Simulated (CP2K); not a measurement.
# BHCl2O (SMILES OB(Cl)Cl) at MP2/STO-3G (ngrids 4)

Aim: the vertical ionisation energy of BHCl2O at MP2/STO-3G (ngrids 4), from 2 runs. 

The calculation is run with CP2K 2026.2.

3 further runs of the same task are left out: 2 that didn't finish, 1 set aside as unsound or not needed.

**1. The molecule**

BHCl2O: 5 atoms, total charge 0, spin state singlet. As SMILES, `OB(Cl)Cl`. The coordinates come from a GFN2-xTB relaxation.

Bond lengths: O1–B2 1.328 Å, B2–Cl3 1.720 Å, B2–Cl4 1.750 Å, O1–H5 0.959 Å. Angles: O1–B2–Cl3 118.2°, O1–B2–Cl4 121.8°, Cl3–B2–Cl4 119.9°, B2–O1–H5 120.0°.

**2. A single-point energy at MP2/STO-3G (ngrids 4)**

qs.inp

```
&GLOBAL
    PROJECT qs
    RUN_TYPE ENERGY
    PRINT_LEVEL MEDIUM
&END GLOBAL
&FORCE_EVAL
    METHOD QS
    &DFT
        BASIS_SET_FILE_NAME ./sto_3g.basis
        POTENTIAL_FILE_NAME POTENTIAL
        CHARGE 0
        MULTIPLICITY 1
        &QS
            METHOD GAPW
            EPS_DEFAULT 1.0E-10
        &END QS
        # real-space grids
        &MGRID
            CUTOFF 220
            REL_CUTOFF 40
            NGRIDS 4
        &END MGRID
        # isolated system
        &POISSON
            PERIODIC NONE
            POISSON_SOLVER WAVELET
        &END POISSON
        &SCF
            SCF_GUESS ATOMIC
            EPS_SCF 1.0E-06
            MAX_SCF 80
            ADDED_MOS 5
            &DIAGONALIZATION
                ALGORITHM STANDARD
            &END DIAGONALIZATION
            &MIXING
                METHOD DIRECT_P_MIXING
                ALPHA 0.4
            &END MIXING
        &END SCF
        # functional
        &XC
            &XC_FUNCTIONAL NONE
            &END XC_FUNCTIONAL
            # exact exchange
            &HF
                FRACTION 1
                &SCREENING
                    EPS_SCHWARZ 1.0E-09
                    SCREEN_ON_INITIAL_P F
                &END SCREENING
                &INTERACTION_POTENTIAL
                    POTENTIAL_TYPE COULOMB
                &END INTERACTION_POTENTIAL
                &MEMORY
                    MAX_MEMORY 1050
                &END MEMORY
            &END HF
            # correlation from orbitals
            &WF_CORRELATION
                &MP2
                    METHOD DIRECT_CANONICAL
                &END MP2
                MEMORY 900
            &END WF_CORRELATION
        &END XC
        &PRINT
            &MOMENTS
                PERIODIC F
                REFERENCE COM
                MAX_MOMENT 1
            &END MOMENTS
            &MO ON
                ENERGIES T
                OCCUPATION_NUMBERS T
                NDIGITS 6
                &EACH
                    QS_SCF 0
                &END EACH
                ADD_LAST NUMERIC
            &END MO
            &HIRSHFELD OFF
            &END HIRSHFELD
        &END PRINT
    &END DFT
    &SUBSYS
        &CELL
            ABC [angstrom] 10 10 10
            PERIODIC NONE
        &END CELL
        &COORD
            UNIT bohr
            O      1.3871913     1.2621103     0.7080048
            B     -0.2825519    -0.5219235     0.1361359
            Cl    -0.6480060    -3.0061007     2.2010963
            Cl    -2.0864655    -0.4008676    -2.6338814
            H      1.6298321     2.6668004    -0.4113556
        &END COORD
        &TOPOLOGY
            &CENTER_COORDINATES
            &END CENTER_COORDINATES
        &END TOPOLOGY
        &KIND O
            BASIS_SET STO-3G
            POTENTIAL ALL
        &END KIND
        &KIND B
            BASIS_SET STO-3G
            POTENTIAL ALL
        &END KIND
        &KIND Cl
            BASIS_SET STO-3G
            POTENTIAL ALL
        &END KIND
        &KIND H
            BASIS_SET STO-3G
            POTENTIAL ALL
        &END KIND
    &END SUBSYS
&END FORCE_EVAL
```

The run is started by

```sh
$ OMP_NUM_THREADS=1 cp2k.psmp qs.inp > qs.out
```

Log:

```text
CP2K| version string:                                       CP2K version 2026.2
[...]
 GLOBAL| Method name                                                        CP2K
[...]
 GLOBAL| Run type                                                         ENERGY
[...]
 DFT| Spin restricted Kohn-Sham (RKS) calculation                            RKS
 DFT| Multiplicity                                                             1
[...]
 DFT| Charge                                                                   0
[...]
 QS| Method:                                                                GAPW
[...]
 QS| Density cutoff [a.u.]:                                                110.0
[...]
 QS| Relative density cutoff [a.u.]:                                        20.0
[...]
                             - Atoms:                                          5
[...]
                             - Spherical basis functions:                     29
[...]
 Number of electrons:                                                         48
[...]
     1 P_Mix/Diag. 0.40E+00    0.9     1.63256699     -1008.1187409571 -1.01E+03
[...]
    16 DIIS/Diag.  0.39E-06    0.2     0.00000050     -1008.0960213990 -3.64E-12
  *** SCF run converged in    16 steps ***
[...]
  Overlap energy of the core charge distribution:               0.00001028573505
  Self energy of the core charge distribution:               -488.25778478896331
  Core Hamiltonian energy:                                   -530.75490695249130
  Hartree energy:                                             126.97838101672778
  Exchange-correlation energy:                                  0.00000000000000
  Hartree-Fock Exchange energy:                               -67.84781326635360
[...]
                     Mulliken Population Analysis
 #  Atom  Element  Kind  Atomic population                           Net charge
       1     O        1          8.343494                             -0.343494
       2     B        2          4.482487                              0.517513
       3     Cl       3         17.204795                             -0.204795
       4     Cl       3         17.235214                             -0.235214
       5     H        4          0.734010                              0.265990
 # Total charge                             48.000000                 -0.000000
[...]
  Dipole moment [Debye]
    X=  0.1335553E+01 Y=  0.2433176E+01 Z= -0.5907114E+00  Total=      2.8377784
[...]
 ENERGY| Total FORCE_EVAL ( QS ) energy [hartree]          -1008.191726241124343
[...]
```

Run time: 5.1 s. Hardware: 1 thread of Arm Neoverse V2, shared host; peak memory 0.38 GiB.

**3. The doublet cation**

qs.inp

```
&GLOBAL
 PROJECT qs
 RUN_TYPE ENERGY
 PRINT_LEVEL MEDIUM
&END GLOBAL

&FORCE_EVAL
 METHOD QS
 &DFT
  BASIS_SET_FILE_NAME ./sto_3g.basis
  POTENTIAL_FILE_NAME POTENTIAL
  CHARGE 1
  MULTIPLICITY 2
  LSD T
  &QS
   METHOD GAPW
   EPS_DEFAULT 1.0E-10
  &END QS
  &MGRID
   CUTOFF 220
   REL_CUTOFF 40
   NGRIDS 4
  &END MGRID
  &POISSON
   PERIODIC NONE
   POISSON_SOLVER WAVELET
  &END POISSON
  &SCF
   SCF_GUESS ATOMIC
   EPS_SCF 1.0E-06
   MAX_SCF 150
   ADDED_MOS 5
   &DIAGONALIZATION
    ALGORITHM STANDARD
   &END DIAGONALIZATION
   &MIXING
    METHOD DIRECT_P_MIXING
    ALPHA 0.4
   &END MIXING
  &END SCF
  &XC
   &XC_FUNCTIONAL NONE
   &END XC_FUNCTIONAL
   &HF
    FRACTION 1
    &SCREENING
     EPS_SCHWARZ 1.0E-09
     SCREEN_ON_INITIAL_P F
    &END SCREENING
    &INTERACTION_POTENTIAL
     POTENTIAL_TYPE COULOMB
    &END INTERACTION_POTENTIAL
    &MEMORY
     MAX_MEMORY 1050
    &END MEMORY
   &END HF
   &WF_CORRELATION
    &MP2
     METHOD DIRECT_CANONICAL
    &END MP2
    MEMORY 900
   &END WF_CORRELATION
  &END XC
  &PRINT
   &MOMENTS
    PERIODIC F
    REFERENCE COM
    MAX_MOMENT 1
   &END MOMENTS
   &MO ON
    ENERGIES T
    OCCUPATION_NUMBERS T
    NDIGITS 6
    &EACH
     QS_SCF 0
    &END EACH
    ADD_LAST NUMERIC
   &END MO
   &HIRSHFELD OFF
   &END HIRSHFELD
  &END PRINT
 &END DFT
 &SUBSYS
  &CELL
   ABC [angstrom] 10 10 10
   PERIODIC NONE
  &END CELL
  &COORD
   UNIT bohr
   O      1.3871913     1.2621103     0.7080048
   B     -0.2825519    -0.5219235     0.1361359
   Cl    -0.6480060    -3.0061007     2.2010963
   Cl    -2.0864655    -0.4008676    -2.6338814
   H      1.6298321     2.6668004    -0.4113556
  &END COORD
  &TOPOLOGY
   &CENTER_COORDINATES
   &END CENTER_COORDINATES
  &END TOPOLOGY
  &KIND O
   BASIS_SET STO-3G
   POTENTIAL ALL
  &END KIND
  &KIND B
   BASIS_SET STO-3G
   POTENTIAL ALL
  &END KIND
  &KIND Cl
   BASIS_SET STO-3G
   POTENTIAL ALL
  &END KIND
  &KIND H
   BASIS_SET STO-3G
   POTENTIAL ALL
  &END KIND
 &END SUBSYS
&END FORCE_EVAL
```

The run is started by

```sh
$ OMP_NUM_THREADS=1 cp2k.psmp -i qs.inp -o qs.out
```

Log:

```text
CP2K| version string:                                       CP2K version 2026.2
[...]
 GLOBAL| Method name                                                        CP2K
[...]
 GLOBAL| Run type                                                         ENERGY
[...]
 DFT| Spin unrestricted (spin-polarized) Kohn-Sham calculation               UKS
 DFT| Multiplicity                                                             2
[...]
 DFT| Charge                                                                   1
[...]
 QS| Method:                                                                GAPW
[...]
 QS| Density cutoff [a.u.]:                                                110.0
[...]
 QS| Relative density cutoff [a.u.]:                                        20.0
[...]
                             - Atoms:                                          5
[...]
                             - Spherical basis functions:                     29
[...]
 Number of electrons:                                                         24
[...]
     1 P_Mix/Diag. 0.40E+00    1.0     0.82573048      -994.9451689199 -9.95E+02
[...]
    38 DIIS/Diag.  0.51E-06    0.3     0.00000051     -1007.7210426005 -2.27E-13
  *** SCF run converged in    38 steps ***
[...]
  Overlap energy of the core charge distribution:               0.00001028573505
  Self energy of the core charge distribution:               -488.25778478896331
  Core Hamiltonian energy:                                   -532.01141831121458
  Hartree energy:                                             128.51459001863915
  Exchange-correlation energy:                                  0.00000000000000
  Hartree-Fock Exchange energy:                               -67.27436079700522
[...]
  Ideal and single determinant S**2 :                    0.750000       0.787907
[...]
                     Mulliken Population Analysis
 #  Atom  Element  Kind  Atomic population (alpha,beta) Net charge  Spin moment
       1     O        1         4.499832     3.506951    -0.006784     0.992881
       2     B        2         2.111057     2.358726     0.530218    -0.247669
       3     Cl       3         8.574171     8.369064     0.056765     0.205107
       4     Cl       3         8.559939     8.457293    -0.017232     0.102646
       5     H        4         0.255001     0.307967     0.437032    -0.052965
 # Total charge and spin       24.000000    23.000000     1.000000     1.000000
[...]
  Dipole moment [Debye]
    X=  0.4021211E+01 Y=  0.5457202E+01 Z=  0.1688975E+00  Total=      6.7808347
[...]
 ENERGY| Total FORCE_EVAL ( QS ) energy [hartree]          -1007.815354882676388
[...]
```

It took 13 s on 1 thread of Arm Neoverse V2, shared host; peak memory 0.39 GiB.

**4. What came out**

Level: MP2/STO-3G (ngrids 4).

| quantity | value |
| --- | --- |
| singlet BHCl2O: total energy | -1008.19173 Eh |
| singlet BHCl2O: dipole moment (of the density that the program reports) | 2.84 D |
| singlet BHCl2O: HOMO energy (Hartree–Fock orbitals) | -10.97 eV |
| singlet BHCl2O: LUMO energy (Hartree–Fock orbitals) | 6.82 eV |
| singlet BHCl2O: HOMO–LUMO gap (Hartree–Fock orbitals) | 17.79 eV |
| singlet BHCl2O: correlation energy | -95.7 mEh |
| doublet cation: total energy | -1007.81535 Eh |
| doublet cation: HOMO energy (Hartree–Fock orbitals) (highest over α and β) | -16.80 eV |
| doublet cation: LUMO energy (Hartree–Fock orbitals) (lowest over α and β) | -8.67 eV |
| doublet cation: correlation energy | -94.3 mEh |
| doublet cation: ⟨S²⟩ of the reference determinant | 0.788 |
| vertical ionisation energy (to the doublet cation) | 10.242 eV |

What this shows: Removing an electron at fixed nuclei costs 10.24 eV (988 kJ/mol). In a minimal basis such a difference can be off by several eV, whatever the method.
